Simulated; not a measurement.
# Mn2Ge: a trial structure relaxed, part 2 of 2

Where does this trial cell of Mn2Ge go when cell and atoms are let free?

DFT PBE, scalar-relativistic, plane waves, PAW. Earlier steps stand in the parts before.

### 4 Coarse relaxation, continued

The end of the coarse run is made exact in the group found at a tolerance of 0.06 Å and reduced to its primitive cell.

input.yaml

```yaml
crystal:
  lattice:
    - [2.451018064, 1.415095939, 3.8435407104]
    - [-2.451018064, 1.415095939, 3.8435407104]
    - [0.0, -2.830191878, 3.8435407104]
  atoms:
    - { symbol: Mn, position: [0.5, 0.5, 0.5], spin: 2.39 }
    - { symbol: Mn, position: [0.5, 0.0, 0.5], spin: -1.89 }
    - { symbol: Mn, position: [0.0, 0.5, 0.5], spin: -1.89 }
    - { symbol: Mn, position: [0.5, 0.5, 0.0], spin: -1.89 }
    - { symbol: Ge, position: [0.8767995722, 0.8767995722, 0.8767995722] }
    - { symbol: Ge, position: [0.1232004278, 0.1232004278, 0.1232004278] }
basis:
  ecutwfc: 420
kpoints:
  mp_grid: { grid: [6, 6, 6] }
hamiltonian:
  xc: pbe
scf:
  occupations: { method: gaussian, width: 0.1 }
  lower_state_search: "off"
output:
  forces: true
  stress: true
  eigenvalues: true
  populations: true
magnetization:
  spin_polarized: true
relax:
  adjacent_minimum: "off"
  f_tol: 0.04
  max_steps: 70
  cell: { stress_tol: 0.4 }
```

On the command line:

```
$ dft run input.yaml --threads 1 --pin off --max-ram 2560MiB --backend cpu --events-out ev --progress --plain --runs-dir out
```

Output, shortened:

```text
[...]
relax step   3: F+E_penalty+E_count = -24183.76208046 eV  Δ(F+E_penalty+E_count) = -6.877e-5 eV  max|allowed force component| = 2.099e-3 eV/Å  Δτ_max = 0.0000 Å  P = +0.232 GPa  Ω = 80.212 Å³  stress off target by 2.61e-1 GPa  SCF on the basis re-selected at this cell (its energy is not [...]
SCF converged after 7 iterations
Magnetization: -3.2123 μB (42.3938 up, 45.6062 down)
Absolute magnetization: 8.2034 μB (∫|ρ↑−ρ↓|, with the PAW one-centre terms)
Spin contamination: 1.9405 ħ² per cell (⟨S²⟩ above its minimum at these occupations)
Per-site moments (μB) at R_I (Å): [(2.1189413590998356, 0.9855829263370827), (-1.789464889797197, 0.9855829263370827), (-1.7894648897971996, 0.9855829263370827), (-1.7894648897971985, 0.9855829263370827), (0.06386011406814342, 1.1572613630780175), (0.06386011406814353, 1.1572613630780177)]
[...]
  cell:  # Å, volume = 80.2116 Å³
    - [2.4527896104906888, 1.4161187418823165, 3.8488043317538816]
    - [-2.4527896104906888, 1.4161187418823165, 3.8488043317538816]
    - [2.976010260310355e-19, -2.832237483764633, 3.8488043317538816]
  atoms:
    - { symbol: Mn, position: [0.5, 0.5, 0.5] }
    - { symbol: Mn, position: [0.5, 0.0, 0.5] }
    - { symbol: Mn, position: [0.0, 0.5, 0.5] }
    - { symbol: Mn, position: [0.5, 0.5, 0.0] }
    - { symbol: Ge, position: [0.8764154331116147, 0.8764154331116147, 0.8764154331116147] }
    - { symbol: Ge, position: [0.12358456688838527, 0.12358456688838527, 0.12358456688838527] }
--- Löwdin populations: 6 sites ---
  site symbol       q [e]    m [muB]
     0     Mn     14.6035     2.3024
     1     Mn     14.6432    -1.9421
     2     Mn     14.6432    -1.9421
     3     Mn     14.6432    -1.9421
     4     Ge     14.4295     0.1435
     5     Ge     14.4295     0.1435
  spilling = 0.006908 (of n_electrons = 88.000000)
```

It took 3.1 min on 1 thread of AMD EPYC (Zen 3), shared host; peak memory 0.57 GiB.

Per atom:

```tsv
atom	moment in the atom's sphere (μB)	Löwdin electrons
Mn1	2.12	14.60
Mn2	-1.79	14.64
Mn3	-1.79	14.64
Mn4	-1.79	14.64
Ge5	0.06	14.43
Ge6	0.06	14.43
```

The Löwdin counts miss 0.61 of the 88 electrons, which the atomic orbitals do not span, so they are no charges.

### 5 Relaxation on the finer mesh

The end of the coarse run is made exact in the group found at a tolerance of 0.06 Å and reduced to its primitive cell.

input.yaml

```yaml
crystal:
  lattice:
    - [2.4527896105, 1.4161187419, 3.8488043318]
    - [-2.4527896105, 1.4161187419, 3.8488043318]
    - [0.0, -2.8322374838, 3.8488043318]
  atoms:
    - { symbol: Mn, position: [0.5, 0.5, 0.5], spin: 2.33 }
    - { symbol: Mn, position: [0.5, 0.0, 0.5], spin: -1.97 }
    - { symbol: Mn, position: [0.0, 0.5, 0.5], spin: -1.97 }
    - { symbol: Mn, position: [0.5, 0.5, 0.0], spin: -1.97 }
    - { symbol: Ge, position: [0.8764154331, 0.8764154331, 0.8764154331] }
    - { symbol: Ge, position: [0.1235845669, 0.1235845669, 0.1235845669] }
basis:
  ecutwfc: 420
kpoints:
  mp_grid: { grid: [12, 12, 12] }
hamiltonian:
  xc: pbe
scf:
  occupations: { method: gaussian, width: 0.1 }
output:
  forces: true
  stress: true
  eigenvalues: true
  populations: true
  write_density: true
  write_potential: true
  elf: true
  volumetric_format: npy
magnetization:
  spin_polarized: true
relax:
  adjacent_minimum: "off"
  f_tol: 0.01
  max_steps: 80
  cell: { stress_tol: 0.05 }
```

On the command line:

```
$ dft run input.yaml --threads 1 --pin off --max-ram 2560MiB --backend cpu --events-out ev --progress --plain --runs-dir out
```

Output:

```text
Warning: RAYON_NUM_THREADS=1 ignored (pool sized by the plan → 1); use --threads N
Engine: dft, x86_64-unknown-linux-gnu
Pseudopotentials: kind: paw
Pseudopotential: Mn, paw, valence charge 15, recommended cutoff 420 eV (normal), Mn.paw
Pseudopotential: Ge, paw, valence charge 14, recommended cutoff 420 eV (normal), Ge.paw
Functional definition: PBE
  parameter kappa = 0.804
  parameter beta = 0.06672455060314922
  exchange = pbe_x(kappa = kappa, mu = beta*pi^2/3)
  correlation = pbe_c(beta = beta)
Crystal: 6 atoms, lattice volume = 80.212 Å³
Basis set: ecut = 420 eV, 1549 PW (Γ), exchange–correlation on 64×64×64 points (8 copies of the dense FFT grid, shifted against one another)
Bands: 58, of which v1, the nominal top of the filled ones, is band 44 counted from 1 (43 counted from 0)
Symmetry: 12 space group operations
Space group: R-3m (ITA 166), of the structure as read, at distance tolerance 4.3e-5 Å
Magnetic group: BNS 166.97 (UNI 1327), of the structure as read, at distance tolerance 4.3e-5 Å
k-points: 189 of 1728
Non-local potential: Mn, projectors of the file, l = 0: 3, l = 1: 2, l = 2: 3, l = 3: 1
Non-local potential: Ge, projectors of the file, l = 0: 2, l = 1: 2, l = 2: 3, l = 3: 1
PAW form: soft (Blöchl's): semilocal exchange-correlation on the pseudo side does not see the compensation charge
PAW one-centre angular grid: Mn, 590 points (default); XC on 64 Gauss nodes
PAW one-centre angular grid: Ge, 590 points (default); XC on 64 Gauss nodes
Initial density: superposition of atomic densities (chi_scale 0.1, normalization cell)
Starting moments: Σ|m| = 8.24 μB on 4 of 6 sites
Initial wavefunctions: pseudopotential atomic-orbital guess
Functional: x = pbe(κ = 0.804, μ = 0.2195149727645171), c = pbe(β = 0.06672455060314922)
SCF iter   1: F=—  HF=-24181.720860 eV  |F-HF|=—  |Δ(HF+E_count)|=         —  Δρ=4.41e-2 (↑4.41e-2 ↓3.99e-2)  dr2=3.88e0  dr2_m=2.66e-1  M=-3.148 μB ∫|m|=7.708 μB  β_m=0.30  ethr=3.10e-3  ⟨swp⟩=4.7  Hψ=65758  notcnv=0  defer=104
Mixer restart at iter 1: flushing history
preconditioner: auto → Kerker (q_TF=auto, 2.771 Å⁻¹)  [metal: Δε(μ)=0.002 eV  Ē_g=13.329 eV  σ=0.100 eV  W_gap=0.01  n_scr=26 (ndim 8)  ℏωp=31.0 eV  f_vac=0.000  D(μ)=6.51/eV (n_scr^D=64)]
spin=Collinear: Kerker preconditioning applied to the charge; magnetization (m = ρ↑ − ρ↓) channel mixes plain (no charge-response kernel on spin).
SCF iter   2: F=—  HF=-24181.043415 eV  |F-HF|=—  |Δ(HF+E_count)|=   6.77e-1  Δρ=2.69e-2 (↑2.69e-2 ↓2.25e-2)  dr2=2.37e0  dr2_m=1.61e-1  M=-3.221 μB ∫|m|=7.924 μB  β_m=0.42  ethr=3.10e-3  ⟨swp⟩=2.4  Hψ=31697  notcnv=0  defer=1890
SCF iter   3: F=—  HF=-24182.506022 eV  |F-HF|=—  |Δ(HF+E_count)|=    1.46e0  Δρ=1.97e-2 (↑1.93e-2 ↓1.97e-2)  dr2=2.17e0  dr2_m=7.88e-2  M=-3.232 μB ∫|m|=8.012 μB  β_m=0.58  ethr=2.69e-3  ⟨swp⟩=2.0  Hψ=25006  notcnv=0  defer=1891
SCF iter   4: F=—  HF=-24183.853136 eV  |F-HF|=—  |Δ(HF+E_count)|=    1.35e0  Δρ=6.53e-3 (↑5.96e-3 ↓6.53e-3)  dr2=3.91e-1  dr2_m=2.20e-3  M=-3.204 μB ∫|m|=8.035 μB  β_m=0.74  ethr=2.47e-3  ⟨swp⟩=2.4  Hψ=31732  notcnv=0  defer=1903
SCF iter   5: F=—  HF=-24183.701632 eV  |F-HF|=—  |Δ(HF+E_count)|=   1.52e-1  Δρ=6.78e-3 (↑6.09e-3 ↓6.78e-3)  dr2=1.02e-1  dr2_m=1.21e-3  M=-3.197 μB ∫|m|=8.034 μB  β_m=0.87  ethr=4.45e-4  ⟨swp⟩=2.1  Hψ=34026  notcnv=0  defer=1890
SCF iter   6: F=—  HF=-24183.761675 eV  |F-HF|=—  |Δ(HF+E_count)|=         —  Δρ=3.85e-3 (↑3.85e-3 ↓3.84e-3)  dr2=3.63e-2  dr2_m=4.60e-4  M=-3.221 μB ∫|m|=8.053 μB  β_m=0.87  ethr=1.16e-4  ⟨swp⟩=2.0  Hψ=36065  notcnv=0  defer=1907
Mixer restart at iter 6: flushing history
SCF iter   7: F=—  HF=-24183.774441 eV  |F-HF|=—  |Δ(HF+E_count)|=   1.28e-2  Δρ=5.10e-3 (↑3.63e-3 ↓5.10e-3)  dr2=9.23e-3  dr2_m=1.00e-2  M=-3.266 μB ∫|m|=8.213 μB  β_m=0.69  ethr=4.12e-5  ⟨swp⟩=2.0  Hψ=40424  notcnv=0  defer=1907
SCF iter   8: F=—  HF=-24183.765814 eV  |F-HF|=—  |Δ(HF+E_count)|=   8.63e-3  Δρ=1.17e-3 (↑1.16e-3 ↓1.17e-3)  dr2=1.43e-3  dr2_m=8.47e-4  M=-3.254 μB ∫|m|=8.164 μB  β_m=0.85  ethr=1.05e-5  ⟨swp⟩=2.0  Hψ=40993  notcnv=0  defer=1902
SCF iter   9: F=—  HF=-24183.765463 eV  |F-HF|=—  |Δ(HF+E_count)|=   3.52e-4  Δρ=1.18e-3 (↑9.14e-4 ↓1.18e-3)  dr2=1.12e-3  dr2_m=3.97e-4  M=-3.259 μB ∫|m|=8.195 μB  β_m=0.72  ethr=1.62e-6  ⟨swp⟩=2.0  Hψ=32848  notcnv=0  defer=1897
SCF iter  10: F=—  HF=-24183.765191 eV  |F-HF|=—  |Δ(HF+E_count)|=   2.72e-4  Δρ=3.84e-4 (↑3.48e-4 ↓3.84e-4)  dr2=2.02e-4  dr2_m=2.68e-5  M=-3.256 μB ∫|m|=8.186 μB  β_m=0.81  ethr=1.27e-6  ⟨swp⟩=2.0  Hψ=33211  notcnv=0  defer=1897
SCF iter  11: F=—  HF=-24183.765244 eV  |F-HF|=—  |Δ(HF+E_count)|=   5.32e-5  Δρ=4.53e-5 (↑4.53e-5 ↓3.46e-5)  dr2=6.69e-7  dr2_m=1.03e-6  M=-3.253 μB ∫|m|=8.178 μB  β_m=0.90  ethr=2.30e-7  ⟨swp⟩=3.0  Hψ=40831  notcnv=0  defer=1899
SCF iter  12: F=—  HF=-24183.765243 eV  |F-HF|=—  |Δ(HF+E_count)|=   7.46e-7  Δρ=1.75e-5 (↑1.75e-5 ↓1.42e-5)  dr2=5.57e-7  dr2_m=7.88e-8  M=-3.253 μB ∫|m|=8.178 μB  β_m=0.78  ethr=7.60e-10  ⟨swp⟩=2.0  Hψ=38293  notcnv=0  defer=1899
SCF iter  13: F=—  HF=-24183.765243 eV  |F-HF|=—  |Δ(HF+E_count)|=   5.14e-8  Δρ=9.61e-6 (↑9.61e-6 ↓6.22e-6)  dr2=1.39e-7  dr2_m=1.57e-8  M=-3.253 μB ∫|m|=8.178 μB  β_m=0.65  ethr=6.33e-10  ⟨swp⟩=2.0  Hψ=27052  notcnv=0  defer=1899
SCF iter  14: F=—  HF=-24183.765243 eV  |F-HF|=—  |Δ(HF+E_count)|=   1.36e-8  Δρ=2.27e-6 (↑2.27e-6 ↓1.99e-6)  dr2=1.48e-8  dr2_m=4.68e-10  M=-3.253 μB ∫|m|=8.178 μB  β_m=0.83  ethr=1.58e-10  ⟨swp⟩=2.0  Hψ=25601  notcnv=0  defer=1899
SCF iter  15: F=-24183.765243 eV  HF=-24183.765243 eV  |F-HF|=1.17e-8  |Δ(HF+E_count)|=   6.03e-9  Δρ=2.52e-6 (↑2.52e-6 ↓1.83e-6)  dr2=1.36e-8  dr2_m=4.33e-10  M=-3.253 μB ∫|m|=8.178 μB  ethr=1.68e-11  ⟨swp⟩=11.2  Hψ=136282  notcnv=0
SCF 1 converged in 15 iterations: F = -24183.765243 eV  dr2 = 1.36e-8
relax step   1: F+E_penalty+E_count = -24183.76524327 eV  Δ(F+E_penalty+E_count) = +0.000e0 eV  max|allowed force component| = 9.088e-3 eV/Å  Δτ_max = 0.0000 Å  P = +0.139 GPa  Ω = 80.212 Å³  (15 SCF iters, dr2 threshold 1.00e-7 eV, accepted)
[... 16 lines left out ...]
relax step   2: F+E_penalty+E_count = -24183.76527238 eV  Δ(F+E_penalty+E_count) = -2.911e-5 eV  max|allowed force component| = 7.985e-4 eV/Å  Δτ_max = 0.0012 Å  P = +0.058 GPa  Ω = 80.270 Å³  energy of the carried Pulay correction = -1.892e-5 eV  (8 SCF iters, dr2 threshold 6.41e-8 eV, accepted)
[... 14 lines left out ...]
relax step   3: F+E_penalty+E_count = -24183.76526654 eV  Δ(F+E_penalty+E_count) = +5.843e-6 eV  max|allowed force component| = 9.401e-5 eV/Å  Δτ_max = 0.0001 Å  P = +0.001 GPa  Ω = 80.313 Å³  energy of the carried Pulay correction = -3.296e-5 eV  (9 SCF iters, dr2 threshold 9.12e-9 eV, accepted)
[... 11 lines left out ...]
relax step   4: F+E_penalty+E_count = -24183.76529773 eV  Δ(F+E_penalty+E_count) = -3.119e-5 eV  max|allowed force component| = 9.497e-5 eV/Å  Δτ_max = 0.0000 Å  P = +0.001 GPa  Ω = 80.313 Å³  stress off target by 2.25e-3 GPa  SCF on the basis re-selected at this cell (its energy is not comparable with the rows above)  (7 SCF iters)
basis re-selected at this cell: Δ(F+E_penalty+E_count) = -3.119e-5 eV, ΔP = -0.000 GPa vs the last step (what re-selecting the basis moved, of the pressure what is left beyond the Pulay correction that the steps carried, after the strain that the cell walked since its last selection, with what the two solves' SCF thresholds leave and, on support functions, any second-order correction that the steps lacked; it is no measure of the basis error at this ecutwfc). This SCF's stress stands 2.25e-3 GPa from its target on what of the cell is left free (relax.cell.stress_tol is 5.00e-2 GPa) and its largest allowed force component is 9.50e-5 eV/Å (relax.f_tol is 1.00e-2 eV/Å): within both
SCF converged after 7 iterations
Magnetization: -3.2605 μB (42.3697 up, 45.6303 down)
Absolute magnetization: 8.2064 μB (∫|ρ↑−ρ↓|, with the PAW one-centre terms)
Spin contamination: 1.9112 ħ² per cell (⟨S²⟩ above its minimum at these occupations)
Per-site moments (μB) at R_I (Å): [(2.097041163021331, 0.9859944944853829), (-1.7972176060801466, 0.9859944944853829), (-1.7972176060801468, 0.9859944944853829), (-1.7972176060801461, 0.9859944944853829), (0.06477228897847653, 1.1572699291782973), (0.0647722889784767, 1.157269929178297)]
Free energy (F): -24183.765298 eV
Harris-Foulkes:  -24183.765298 eV  (|F-HF|=2.55e-11)
Internal energy: -24183.733902 eV  (E = F + TS)
E sigma→0 (E₀):  -24183.749600 eV
Entropy (-TS):   -0.031395 eV (-5.233 meV/atom)
Fermi energy:    16.308886 eV
--- Per-component energies (eV) ---
  E_band       = -945.569482
  E_kinetic    = 1453.390657
  E_local      = -11205.588285  (includes V_loc(G=0)·N_el)
  E_nonlocal   = 1802.164745
  E_hartree    = 4770.247981
  E_xc         = -610.041277
  E_vxc        = -717.033651  (∫ρ·V_xc dr)
  E_paw        = -9238.953032  (= ΣΔE_a)
  E_vpaw       = -1818.999257  (= ΣTr[D̂ρ^β])
  E_aug_tail   = 0.000703  (compensation charges beyond the density's cutoff)
  E_ewald      = -11154.955395
  E_smearing   = -0.031395  (= −TS)
  E_closure    = -0.000000  (closes the sum)
  Σ components = -24183.765298   (vs F -24183.765298, Δ=0.00e0)
--- Forces (eV/Å), atoms counted from 1 ---
  atom   1  Mn    -0.00000000    -0.00000000     0.00000000
  atom   2  Mn     0.00000000     0.00000000     0.00000000
  atom   3  Mn     0.00000000     0.00000000     0.00000000
  atom   4  Mn    -0.00000000     0.00000000     0.00000000
  atom   5  Ge    -0.00000000     0.00000000     0.00009497
  atom   6  Ge     0.00000000    -0.00000000    -0.00009497
  max |Σ_I F_I| component: 4.63e-17 eV/Å
--- Stress (GPa, compression-positive) ---
        0.002252      -0.000000       0.000000
       -0.000000       0.002252      -0.000000
        0.000000      -0.000000      -0.000770
  P = ⅓ Tr σ = 0.0012 GPa (0.012 kbar)
--- Band table (eV; the first three rows and the last of 378) ---
  k-point 0 ↑: bands = ["-64.0722", "-61.6234", "-61.5341", "-61.5341", "-32.9054", "-32.8568", "-32.8568", "-30.8029", "-30.5216", "-30.5216", "-30.3697", "-30.3599", "-30.3599", "-30.1446", "-30.1055", "-30.1055", "-8.2724", "-8.2570", "-8.2570", "-8.2562", "-8.2562", "-8.2105", "-8.2105", "-8.2100", "-8.2100", "-8.1993", "4.4140", "11.1958", "11.2849", "11.8075", "11.8075", "12.1894", "12.8823", "12.8823", "13.6918", "14.4617", "14.4617", "14.9260", "14.9260", "15.5158", "16.2706", "16.3397", "16.3397", "17.8350", "17.8350", "17.8798", "18.0278", "18.0278", "18.7631", "18.7631", "18.9866", "19.0624", "19.1487", "19.5799", "19.5799", "19.6354", "20.0314", "20.0314"]
[... 3 lines left out ...]
--- Relaxed structure (3 steps of the walk, 3 accepted, 1 SCFs on fresh bases) ---
  F+E_penalty+E_count = -24183.76529773 eV   max|allowed force component| = 9.497e-5 eV/Å   (the final SCF, on the basis selected at the relaxed cell)
  cell:  # Å, volume = 80.3127 Å³
    - [2.453826320940977, 1.416717286939862, 3.8504009663487158]
    - [-2.453826320940977, 1.416717286939862, 3.8504009663487158]
    - [3.578684839456694e-19, -2.833434573879724, 3.8504009663487158]
  atoms:
    - { symbol: Mn, position: [0.49999999999999994, 0.49999999999999994, 0.49999999999999994] }
    - { symbol: Mn, position: [0.49999999999999994, -5.551115123125783e-17, 0.4999999999999999] }
    - { symbol: Mn, position: [-5.551115123125783e-17, 0.49999999999999994, 0.4999999999999999] }
    - { symbol: Mn, position: [0.4999999999999999, 0.4999999999999999, -5.551115123125783e-17] }
    - { symbol: Ge, position: [0.8763002328254882, 0.8763002328254882, 0.8763002328254882] }
    - { symbol: Ge, position: [0.12369976717451169, 0.12369976717451169, 0.12369976717451169] }
--- Löwdin populations: 6 sites ---
  site symbol       q [e]    m [muB]
     0     Mn     14.6071     2.2776
     1     Mn     14.6416    -1.9505
     2     Mn     14.6416    -1.9505
     3     Mn     14.6416    -1.9505
     4     Ge     14.4294     0.1448
     5     Ge     14.4294     0.1448
  spilling = 0.006923 (of n_electrons = 88.000000)
```

Wall time 22 min (1 thread of AMD EPYC (Zen 3), shared host); peak memory 1.4 GiB.

Step by step:

| step | E - E(step 1) (eV/cell) | largest force component (eV/Å) | pressure (GPa) | volume (Å³) |
| --- | --- | --- | --- | --- |
| 1 | 0.0000 | 0.0091 | 0.14 | 80.21 |
| 2 | 0.0000 | 0.0008 | 0.06 | 80.27 |
| 3 | 0.0000 | 0.0001 | 0.00 | 80.31 |
| 4 | -0.0001 | 0.0001 | 0.00 | 80.31 |

Step 1 is the start. Step 4 repeats the geometry before it on a plane-wave basis chosen anew for that cell, so its energy need not be comparable with the rows above.

Lengths and angles in the start's conventional setting:

|  | before | after | change |
| --- | --- | --- | --- |
| a (Å) | 4.906 | 4.908 | 0.0 % |
| b (Å) | 4.906 | 4.908 | 0.0 % |
| c (Å) | 11.546 | 11.551 | 0.0 % |
| volume (Å³/atom) | 13.37 | 13.39 | +0.1 % |
| shortest distance (Å) | 2.389 | 2.390 | 0.0 % |
| space group (0.01 Å) | R-3m | R-3m | same |

Forces and stress were held to the start's 12 operations: a distortion of lower symmetry was not tested.

Per atom:

```tsv
atom	moment in the atom's sphere (μB)	Löwdin electrons
Mn1	2.10	14.61
Mn2	-1.80	14.64
Mn3	-1.80	14.64
Mn4	-1.80	14.64
Ge5	0.06	14.43
Ge6	0.06	14.43
```

The Löwdin counts miss 0.61 of the 88 electrons, which the atomic orbitals do not span, so they are no charges.

The maps below are laid out on this run's own conventional cell (a, b, c = 4.908, 4.908, 11.551 Å).

Density in a lattice plane of the grid's cell (edges 4.91 and 11.55 Å, at 0.000 of the third edge), which holds Mn and Ge.

Values in e/Å³, 12 rows by 6 columns:
```
 6.69  0.46  0.23  0.54  0.23  0.46
 6.38  0.42  0.17  0.22  0.17  0.42
 0.26  0.24  0.23  0.24  0.23  0.24
 0.35  0.99  0.90  0.24  0.90  0.99
 0.60  0.36  0.23  0.20  0.23  0.36
28.39  0.91  0.17  0.18  0.17  0.91
 0.60  0.36  0.23  0.20  0.23  0.36
 0.35  0.99  0.90  0.24  0.90  0.99
 0.26  0.24  0.23  0.24  0.23  0.24
 6.38  0.42  0.17  0.22  0.17  0.42
 6.69  0.46  0.23  0.54  0.23  0.46
 0.21  0.19  0.93 28.41  0.93  0.19
```
Columns run along the first of these edges and rows up along the second, over one cell in 6 and 12 even steps from the bottom left corner. Atoms in the plane (fractional): Mn at (1.00, 0.50), Mn at (0.50, 0.00), Ge at (0.00, 0.88), Ge at (0.00, 0.12).

ELF in the same plane.

Values, 12 rows by 6 columns:
```
0.09 0.41 0.22 0.19 0.22 0.41
0.13 0.37 0.26 0.32 0.26 0.37
0.51 0.23 0.22 0.46 0.22 0.23
0.41 0.25 0.23 0.32 0.23 0.25
0.20 0.31 0.22 0.36 0.22 0.31
0.90 0.22 0.26 0.21 0.26 0.22
0.20 0.31 0.22 0.36 0.22 0.31
0.41 0.25 0.23 0.32 0.23 0.25
0.51 0.23 0.22 0.46 0.22 0.23
0.13 0.37 0.26 0.32 0.26 0.37
0.09 0.41 0.22 0.19 0.22 0.41
0.23 0.29 0.24 0.91 0.24 0.29
```
Columns run along the first of these edges and rows up along the second, over one cell in 6 and 12 even steps from the bottom left corner. Atoms in the plane (fractional): Mn at (1.00, 0.50), Mn at (0.50, 0.00), Ge at (0.00, 0.88), Ge at (0.00, 0.12).

Both are smooth fields of the valence electrons: close to the nuclei they are not physical.

Spin density (up less down) in a lattice plane of the grid's cell (edges 4.91 and 11.55 Å, at 0.000 of the third edge), which holds Mn and Ge.

Ten even steps from ' ' (-3.92 e/Å³) to '@' (4.51 e/Å³):
```
==========--========
====================
====================
====================
====================
====================
====================
====================
++==================
@@**==============**
++==================
====================
====================
====================
====================
====================
====================
====================
==========--========
========--  --======
```
Columns run along the first of these edges and rows up along the second, over one cell in 10 and 20 even steps from the bottom left corner. Atoms in the plane (fractional): Mn at (1.00, 0.50), Mn at (0.50, 0.00), Ge at (0.00, 0.88), Ge at (0.00, 0.12).

Maxima of ELF outside the ion cores: 0.56 beside Ge, off the lines to its neighbours, 1.3 Å from Ge; 0.48 between the atoms, 1.5 Å from Mn; 0.46 on the Ge–Mn line, 1.2 Å from Ge.

### 6 Summary of results

The summary covers parts 1 to 2. Changes of volume or cell count from the first structure of part 1.

```
                              quantity                                                                        value
symmetry at the end (tolerance 0.05 Å)                                                   space group R-3m (No. 166)
                     conventional cell  a = 4.908 Å, b = 4.908 Å, c = 11.551 Å, α = 90.00°, β = 90.00°, γ = 120.00°
                                volume                                                                13.39 Å³/atom
              energy over the elements                                                                +0.28 eV/atom
                       gap on the mesh                                                                 none (metal)
                          total moment                                                                -3.26 μB/cell
```

**Reading.** The symmetry goes from space group Fd-3m (No. 227) to space group R-3m (No. 166), and the volume per atom shrinks by 5.9 % from the first guess. With a positive formation energy it can't be a ground state. No finished test with a distortion of lower symmetry is shown, so the end may be a saddle point. Other magnetic orders were not searched.
